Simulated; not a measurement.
**KCaPtC6N6: a trial structure relaxed**

The task: take a trial cell of KCaPtC6N6 to zero force and stress.

Method: DFT PBE, scalar-relativistic, plane waves, PAW.

### 1 The starting structure

It takes space group F-43m (No. 216, cubic). The conventional cell has a = 10.567 Å, b = 10.567 Å, c = 10.567 Å, α = 90.00°, β = 90.00°, γ = 90.00°. Around K (site symmetry -43m) lie 12 C at 3.77 Å and 12 N at 3.79 Å. Around Ca (site symmetry -43m) lie 6 C at 2.11 Å. Around Pt (site symmetry -43m) lie 6 N at 2.01 Å. Around C (site symmetry 2mm) lie 1 N at 1.17 Å. Around N (site symmetry 2mm) lie 1 C at 1.17 Å and 1 Pt at 2.01 Å.

As a file:

```xyz
15
Lattice="0.0000 5.2835 5.2835 5.2835 0.0000 5.2835 5.2835 5.2835 0.0000" Properties=species:S:1:pos:R:3 pbc="T T T"
K     7.9253    7.9253    7.9253
Ca    0.0000    0.0000    0.0000
Pt    5.2835    5.2835    5.2835
C     2.1060    5.2835    5.2835
C     5.2835    5.2835    2.1060
C     5.2835    8.4610    5.2835
C     8.4610    5.2835    5.2835
C     5.2835    5.2835    8.4610
C     5.2835    2.1060    5.2835
N     3.2760    5.2835    5.2835
N     5.2835    5.2835    3.2760
N     5.2835    7.2910    5.2835
N     7.2910    5.2835    5.2835
N     5.2835    5.2835    7.2910
N     5.2835    3.2760    5.2835
```

Recipe of the guess: cyanide-bridged rock-salt net of two metals, 1 guest cations a cell (F-43m, No. 216). Its size is a rough estimate.

### 2 A first look at the guess

The input, input.yaml:

```yaml
crystal:
  lattice:
    - [0.0, 5.2835, 5.2835]
    - [5.2835, 0.0, 5.2835]
    - [5.2835, 5.2835, 0.0]
  atoms:
    - { symbol: K, position: [0.75, 0.75, 0.75] }
    - { symbol: Ca, position: [0.0, 0.0, 0.0] }
    - { symbol: Pt, position: [0.5, 0.5, 0.5] }
    - { symbol: C, position: [0.80070029, 0.19929971, 0.19929971] }
    - { symbol: C, position: [0.19929971, 0.19929971, 0.80070029] }
    - { symbol: C, position: [0.80070029, 0.19929971, 0.80070029] }
    - { symbol: C, position: [0.19929971, 0.80070029, 0.80070029] }
    - { symbol: C, position: [0.80070029, 0.80070029, 0.19929971] }
    - { symbol: C, position: [0.19929971, 0.80070029, 0.19929971] }
    - { symbol: "N", position: [0.68997823, 0.31002177, 0.31002177] }
    - { symbol: "N", position: [0.31002177, 0.31002177, 0.68997823] }
    - { symbol: "N", position: [0.68997823, 0.31002177, 0.68997823] }
    - { symbol: "N", position: [0.31002177, 0.68997823, 0.68997823] }
    - { symbol: "N", position: [0.68997823, 0.68997823, 0.31002177] }
    - { symbol: "N", position: [0.31002177, 0.68997823, 0.31002177] }
basis:
  ecutwfc: 420
kpoints:
  mp_grid: { grid: [4, 4, 4] }
hamiltonian:
  xc: pbe
scf:
  occupations: { method: gaussian, width: 0.1 }
  lower_state_search: "off"
output:
  forces: true
  stress: true
  eigenvalues: true
```

Run with:

```
$ dft run input.yaml --threads 1 --pin off --max-ram 2560MiB --backend cpu --events-out ev --progress --plain --runs-dir out
```

Output, shortened:

```text
Warning: RAYON_NUM_THREADS=1 ignored (pool sized by the plan → 1); use --threads N
[...]
Pseudopotentials: kind: paw
Pseudopotential: K, paw, valence charge 9, recommended cutoff 420 eV (normal), K.paw
Pseudopotential: Ca, paw, valence charge 10, recommended cutoff 420 eV (normal), Ca.paw
Pseudopotential: Pt, paw, valence charge 18, recommended cutoff 420 eV (normal), Pt.paw
Pseudopotential: C, paw, valence charge 4, recommended cutoff 420 eV (normal), C.paw
Pseudopotential: N, paw, valence charge 5, recommended cutoff 420 eV (normal), N.paw
Functional definition: PBE
[...]
Crystal: 15 atoms, lattice volume = 294.982 Å³
[...]
Entropy (-TS):   -0.086327 eV (-5.755 meV/atom)
Fermi energy:    4.540422 eV
[...]
--- Forces (eV/Å), atoms counted from 1 ---
  atom   1  K      0.00000000    -0.00000000     0.00000000
  atom   2  Ca    -0.00000000    -0.00000000    -0.00000000
  atom   3  Pt     0.00000000     0.00000000     0.00000000
  atom   4  C      4.06630968    -0.00000000    -0.00000000
  atom   5  C      0.00000000    -0.00000000     4.06630968
  atom   6  C      0.00000000    -4.06630968     0.00000000
  atom   7  C     -4.06630968     0.00000000    -0.00000000
  atom   8  C     -0.00000000     0.00000000    -4.06630968
[...]
--- Stress (GPa, compression-positive) ---
       14.262959       0.000000      -0.000000
       -0.000000      14.262959       0.000000
        0.000000       0.000000      14.262959
  P = ⅓ Tr σ = 14.2630 GPa (142.630 kbar)
--- Band table (eV; the first three rows and the last of 8) ---
[...]
```

It took 8.1 s on 1 thread of Intel Xeon Platinum 8559C (Emerald Rapids), shared host; peak memory 0.56 GiB.

From the probe: pressure 14.3 GPa, largest force 4.07 eV/Å, gap on this mesh none (metal). A guess like this is first relaxed loosely on the coarse mesh.

### 3 Spin check on a coarse mesh

Changes to input.yaml since step 2:

```diff
@@ -8,3 +8,3 @@
     - { symbol: Ca, position: [0.0, 0.0, 0.0] }
-    - { symbol: Pt, position: [0.5, 0.5, 0.5] }
+    - { symbol: Pt, position: [0.5, 0.5, 0.5], spin: 1.0 }
     - { symbol: C, position: [0.80070029, 0.19929971, 0.19929971] }
@@ -34 +34,4 @@
   eigenvalues: true
+  populations: true
+magnetization:
+  spin_polarized: true
```

Run with:

```
$ dft run input.yaml --threads 1 --pin off --max-ram 2560MiB --backend cpu --events-out ev --progress --plain --runs-dir out
```

Output:

```text
[... 54 lines left out ...]
SCF 1 converged in 15 iterations: F = -19677.502997 eV  dr2 = 4.91e-10
SCF converged after 15 iterations
Magnetization: 0.9998 μB (45.9999 up, 45.0001 down)
Absolute magnetization: 1.1387 μB (∫|ρ↑−ρ↓|, with the PAW one-centre terms)
Spin contamination: 0.0026 ħ² per cell (⟨S²⟩ above its minimum at these occupations)
Per-site moments (μB) at R_I (Å): [(0.00041359404263269597, 1.5568645226806308), (0.004094445007185842, 0.868725014672625), (0.520210861049774, 0.8280937320191251), (0.0030433005707032274, 0.48262500330824987), (0.0030433005707032248, 0.48262500330824987), (0.003043300570703207, 0.48262500330824987), (0.0030433005707032152, 0.48262500330824987), (0.003043300570703241, 0.48262500330824987), (0.003043300570703213, 0.48262500330824987), (0.033450311292252344, 0.48262500330824987), (0.03345031129225238, 0.48262500330824987), (0.033450311292252406, 0.48262500330824987), (0.03345031129225241, 0.48262500330824987), (0.03345031129225245, 0.48262500330824987), (0.03345031129225239, 0.48262500330824987)]
Free energy (F): -19677.502997 eV
Harris-Foulkes:  -19677.502997 eV  (|F-HF|=1.38e-10)
Internal energy: -19677.450688 eV  (E = F + TS)
E sigma→0 (E₀):  -19677.476842 eV
Entropy (-TS):   -0.052309 eV (-3.487 meV/atom)
Fermi energy:    4.370769 eV
--- Per-component energies (eV) ---
  E_band       = -1110.005283
  E_kinetic    = 2479.270362
  E_local      = -9909.084577  (includes V_loc(G=0)·N_el)
  E_nonlocal   = 737.444530
  E_hartree    = 3778.641012
  E_xc         = -1172.246640
  E_vxc        = -1438.209043  (∫ρ·V_xc dr)
  E_paw        = -12454.483047  (= ΣΔE_a)
  E_vpaw       = -536.708706  (= ΣTr[D̂ρ^β])
  E_aug_tail   = 0.000835  (compensation charges beyond the density's cutoff)
  E_ewald      = -3136.993162
  E_smearing   = -0.052309  (= −TS)
  E_closure    = 0.000000  (closes the sum)
  Σ components = -19677.502997   (vs F -19677.502997, Δ=0.00e0)
--- Forces (eV/Å), atoms counted from 1 ---
  atom   1  K      0.00000000    -0.00000000    -0.00000000
  atom   2  Ca    -0.00000000     0.00000000     0.00000000
  atom   3  Pt     0.00000000    -0.00000000    -0.00000000
  atom   4  C      4.15130058    -0.00000000    -0.00000000
  atom   5  C      0.00000000     0.00000000     4.15130058
  atom   6  C      0.00000000    -4.15130058     0.00000000
  atom   7  C     -4.15130058     0.00000000    -0.00000000
  atom   8  C     -0.00000000     0.00000000    -4.15130058
  atom   9  C      0.00000000     4.15130058     0.00000000
  atom  10  N     -0.93103241    -0.00000000     0.00000000
  atom  11  N      0.00000000    -0.00000000    -0.93103241
  atom  12  N     -0.00000000     0.93103241     0.00000000
  atom  13  N      0.93103241     0.00000000    -0.00000000
  atom  14  N     -0.00000000     0.00000000     0.93103241
  atom  15  N      0.00000000    -0.93103241    -0.00000000
  max |Σ_I F_I| component: 2.12e-15 eV/Å
--- Stress (GPa, compression-positive) ---
       14.503822       0.000000      -0.000000
       -0.000000      14.503822       0.000000
       -0.000000       0.000000      14.503822
  P = ⅓ Tr σ = 14.5038 GPa (145.038 kbar)
--- Band table (eV; the first three rows and the last of 16) ---
  k-point 0 ↑: bands = ["-97.7133", "-51.9766", "-51.9766", "-51.9766", "-34.0808", "-28.3984", "-15.9148", "-15.9148", "-15.9148", "-15.8755", "-15.5333", "-15.5333", "-15.3048", "-15.3048", "-15.3048", "-11.8501", "-11.8501", "-11.8501", "-7.7544", "-7.1987", "-7.1987", "-5.0580", "-5.0580", "-5.0580", "-3.7480", "-3.7480", "-3.7480", "-2.5861", "-1.6991", "-1.6991", "-1.6991", "-1.5511", "-1.5511", "-1.5511", "-1.3605", "-1.3605", "-0.9825", "-0.9825", "-0.9825", "-0.3957", "-0.3957", "-0.3957", "0.0760", "0.0760", "0.0760", "4.3196", "4.3196", "5.0880", "5.0880", "5.0880", "6.0315", "6.2531", "6.2531", "6.2531", "7.0990", "7.0990", "7.0990", "8.2031", "8.4476", "8.4476", "8.6134"]
  k-point 1 ↑: bands = ["-97.7133", "-51.9766", "-51.9766", "-51.9766", "-34.0808", "-28.3984", "-16.0130", "-15.9188", "-15.9188", "-15.7211", "-15.5196", "-15.5196", "-15.3661", "-15.3152", "-15.3152", "-11.8494", "-11.8494", "-11.8478", "-7.6936", "-7.1891", "-7.1891", "-5.2097", "-5.0747", "-5.0747", "-3.7210", "-3.7036", "-3.7036", "-2.4977", "-1.8601", "-1.8601", "-1.7537", "-1.6399", "-1.6399", "-1.4940", "-1.1562", "-1.1562", "-1.0973", "-1.0973", "-1.0536", "-0.4560", "-0.2580", "-0.2580", "0.0741", "0.0741", "0.2164", "4.3671", "4.3671", "4.7859", "4.9117", "4.9117", "6.2398", "6.5252", "6.5252", "6.6450", "7.1905", "7.1905", "7.2907", "8.2326", "8.2326", "8.2696", "8.4131"]
  k-point 2 ↑: bands = ["-97.7133", "-51.9766", "-51.9766", "-51.9766", "-34.0808", "-28.3984", "-16.0534", "-15.9226", "-15.9226", "-15.5512", "-15.5045", "-15.5045", "-15.5007", "-15.3269", "-15.3269", "-11.8488", "-11.8488", "-11.8455", "-7.6276", "-7.1793", "-7.1793", "-5.3566", "-5.0915", "-5.0915", "-3.6907", "-3.6542", "-3.6542", "-2.4686", "-2.0189", "-2.0189", "-1.7215", "-1.5791", "-1.5791", "-1.4089", "-1.3884", "-1.3884", "-1.1519", "-0.8272", "-0.8272", "-0.5716", "-0.2909", "-0.2909", "0.1392", "0.1392", "0.3799", "4.4245", "4.4245", "4.5418", "4.7500", "4.7500", "6.4865", "6.9150", "6.9150", "7.0985", "7.3472", "7.3472", "7.6060", "7.6622", "7.6622", "8.0290", "8.0899"]
  k-point 7 ↓: bands = ["-97.3046", "-51.4896", "-51.4896", "-51.4896", "-34.0752", "-28.3982", "-15.9540", "-15.8956", "-15.8953", "-15.6768", "-15.5003", "-15.4439", "-15.3039", "-15.2547", "-15.2543", "-11.8473", "-11.8464", "-11.8461", "-7.5242", "-6.9476", "-6.8623", "-5.0568", "-4.8833", "-4.8805", "-3.5646", "-3.5368", "-3.4569", "-2.5200", "-1.8970", "-1.8600", "-1.7851", "-1.7749", "-1.6890", "-1.6564", "-1.5364", "-1.2433", "-1.2164", "-1.1093", "-0.9037", "-0.0780", "-0.0054", "0.0177", "0.3558", "0.4647", "0.4714", "4.8871", "4.9271", "4.9427", "4.9608", "5.2451", "6.5088", "6.5161", "6.6371", "6.6941", "7.1547", "7.2090", "7.4809", "8.1547", "8.1630", "8.2105", "8.3227"]
--- Löwdin populations: 15 sites ---
  site symbol       q [e]    m [muB]
     0      K      8.1573    -0.0001
     1     Ca      8.3613     0.0063
     2     Pt     16.7121     0.5067
     3      C      4.2399    -0.0110
     4      C      4.2399    -0.0110
     5      C      4.2399    -0.0110
     6      C      4.2399    -0.0110
     7      C      4.2399    -0.0110
     8      C      4.2399    -0.0110
     9      N      5.2385     0.0839
    10      N      5.2385     0.0839
    11      N      5.2385     0.0839
    12      N      5.2385     0.0839
    13      N      5.2385     0.0839
    14      N      5.2385     0.0839
  spilling = 0.009877 (of n_electrons = 91.000000)
```

It took 27 s on 1 thread of Intel Xeon Platinum 8559C (Emerald Rapids), shared host; peak memory 0.67 GiB.

Site by site:

| atom | moment in the atom's sphere (μB) | Löwdin electrons |
| --- | --- | --- |
| K1 | 0.00 | 8.16 |
| Ca2 | 0.00 | 8.36 |
| Pt3 | 0.52 | 16.71 |
| C4 | 0.00 | 4.24 |
| C5 | 0.00 | 4.24 |
| C6 | 0.00 | 4.24 |
| C7 | 0.00 | 4.24 |
| C8 | 0.00 | 4.24 |
| C9 | 0.00 | 4.24 |
| N10 | 0.03 | 5.24 |
| N11 | 0.03 | 5.24 |
| N12 | 0.03 | 5.24 |
| N13 | 0.03 | 5.24 |
| N14 | 0.03 | 5.24 |
| N15 | 0.03 | 5.24 |

The Löwdin counts miss 0.90 of the 91 electrons, which the atomic orbitals do not span, so they are no charges.

The same cell is solved with trial moments on Pt. The largest site moment that stays is 0.52 μB and the cell's total 1.00 μB. The workflow keeps spin only above 0.25 μB on a site, so spin is kept from here on.

(Continued in part 2 of 3.)
